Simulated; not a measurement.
**C2H9OPSi: single point in a Gaussian basis**

Wanted for C2H9OPSi: a single point in a Gaussian basis. SMILES: CO[SiH](C)P.

All numbers are computed with the Python package of the program. Level of theory: revpbe0/cc-pVDZ.

**1. Starting point**

Bond lengths: C1–O2 1.382 Å, O2–Si3 1.653 Å, Si3–C4 1.951 Å, Si3–P5 2.218 Å, C1–H6 1.160 Å, C1–H7 1.061 Å, C1–H8 1.097 Å, Si3–H9 1.478 Å, C4–H10 1.046 Å, C4–H11 1.060 Å, C4–H12 1.104 Å, P5–H13 1.432 Å, P5–H14 1.447 Å. Angles (14 of 22 angles, heavy atoms first): C1–O2–Si3 116.5°, O2–Si3–C4 112.2°, O2–Si3–P5 108.1°, C4–Si3–P5 108.1°, O2–C1–H6 107.1°, O2–C1–H7 114.9°, O2–C1–H8 110.3°, O2–Si3–H9 108.5°, C4–Si3–H9 109.1°, P5–Si3–H9 110.8°, Si3–C4–H10 109.0°, Si3–C4–H11 107.4°, Si3–C4–H12 107.8°, Si3–P5–H13 97.1°.

No structure file is read: the coordinates are typed or built in the script.

**2. Script**

c2h9opsi_energy.py

```python
import dft as az
from ase import Atoms

atoms = Atoms(["C", "O", "Si", "C", "P", "H", "H", "H", "H", "H", "H", "H", "H", "H"], positions=[
    (-1.6936, 0.6962, 1.1256),
    (-0.4481, 0.8753, 0.5551),
    (0.2684, -0.4685, -0.0886),
    (2.1986, -0.48, 0.1945),
    (-0.1065, -0.4712, -2.2746),
    (-2.0675, 1.7418, 1.4623),
    (-1.7068, 0.0657, 1.9791),
    (-2.4252, 0.4112, 0.3589),
    (-0.3214, -1.6653, 0.5471),
    (2.6084, 0.3896, -0.2183),
    (2.5757, -1.379, -0.2229),
    (2.3801, -0.4869, 1.2837),
    (0.2387, 0.8979, -2.5159),
    (-1.5137, -0.156, -2.1572),
])
c2h9opsi = az.Crystal.molecule_from_ase(atoms)

calc = (
    c2h9opsi.calculation()
    .basis(gaussian="cc-pVDZ")
    .functional("revpbe0")
)
result = calc.run(threads=1)
report = result.report

print(f"E = {report['free_energy_ev']:.6f} eV = {report['free_energy_ev'] / 27.211386246:.7f} Ha")
print("converged:", report["converged"], " doubts:", report["published_state_doubts"] or "none")
```

**3. The run**

Launch:

```bash
> python c2h9opsi_energy.py
```

The program printed:

```text
E = -21430.037612 eV = -787.5393564 Ha
converged: True  doubts: none
```

It took 6.3 s on 1 thread of Arm Neoverse V1, shared host; peak memory 0.34 GiB.

Lines on the test bed's own set-up are left out of the output.

**4. The run's own record**

From the engine's report, whether the script printed it or not:

| item | value |
| --- | --- |
| SCF cycles in all | 18 |
| orbitals | 123 |
| total energy (eV) | -21430.03761 |

**5. The command-line twin**

Run from a file, the same calculation prints its log.

input.yaml

```yaml
crystal:
  periodic: [false, false, false]
  atoms:
    - { symbol: C, position_ang: [-1.6936, 0.6962, 1.1256] }
    - { symbol: O, position_ang: [-0.4481, 0.8753, 0.5551] }
    - { symbol: Si, position_ang: [0.2684, -0.4685, -0.0886] }
    - { symbol: C, position_ang: [2.1986, -0.48, 0.1945] }
    - { symbol: P, position_ang: [-0.1065, -0.4712, -2.2746] }
    - { symbol: H, position_ang: [-2.0675, 1.7418, 1.4623] }
    - { symbol: H, position_ang: [-1.7068, 0.0657, 1.9791] }
    - { symbol: H, position_ang: [-2.4252, 0.4112, 0.3589] }
    - { symbol: H, position_ang: [-0.3214, -1.6653, 0.5471] }
    - { symbol: H, position_ang: [2.6084, 0.3896, -0.2183] }
    - { symbol: H, position_ang: [2.5757, -1.379, -0.2229] }
    - { symbol: H, position_ang: [2.3801, -0.4869, 1.2837] }
    - { symbol: H, position_ang: [0.2387, 0.8979, -2.5159] }
    - { symbol: H, position_ang: [-1.5137, -0.156, -2.1572] }
basis:
  gaussian: { orbitals: cc-pVDZ }
hamiltonian:
  xc: revpbe0
```

Launch:

```bash
> dft run input.yaml --threads 1 --pin off --max-ram 4096MiB --backend cpu --events-out ev --progress --plain --runs-dir out
```

The program printed:

```text
Warning: RAYON_NUM_THREADS=1 ignored (pool sized by the plan → 1); use --threads N
Engine: dft, aarch64-unknown-linux-gnu
Functional definition: revPBE0
  parameter a = 0.25
  parameter kappa = 1.245
  parameter beta = 0.06672455060314922
  exchange = (1 - a)*pbe_x(kappa = kappa, mu = beta*pi^2/3) + a*exact_x
  correlation = pbe_c(beta = beta)
1151 factors; integrals over basis functions are off by at most 1.4e-3 eV
mean field evaluation 1: about -21423.0058 eV, gradient 5.5e1 eV
mean field evaluation 2: about -21418.9879 eV, gradient 7.0e1 eV
mean field evaluation 4: about -21429.7233 eV, gradient 2.7e0 eV
mean field evaluation 8: about -21430.0373 eV, gradient 2.6e-1 eV
mean field evaluation 16: about -21430.0376 eV, gradient 7.7e-5 eV
mean field -21430.03757408 eV, -787.5393550461 hartree, gradient 2.3e-5 eV, S^2 0.000000; 0 other end points of the search recorded, 0 dependent functions left out
reference -21430.03761205 eV, -787.5393564418 hartree; 29, 29 occupied and 94, 94 virtual orbitals, 1151 factors
Total energy: -21430.03761205 eV, -787.5393564418 hartree
```

It took 5.7 s on 1 thread of Arm Neoverse V1, shared host; peak memory 0.26 GiB.

Script and command line differ by 0.000 meV in the energy.

**6. Summary of results**

```
    quantity           value
total energy  -21430.0376 eV
```

In words: The run converged in 18 cycles with 123 orbitals. The geometry is a force-field or estimated start, not a minimum of this method, and the basis set is short of its limit.
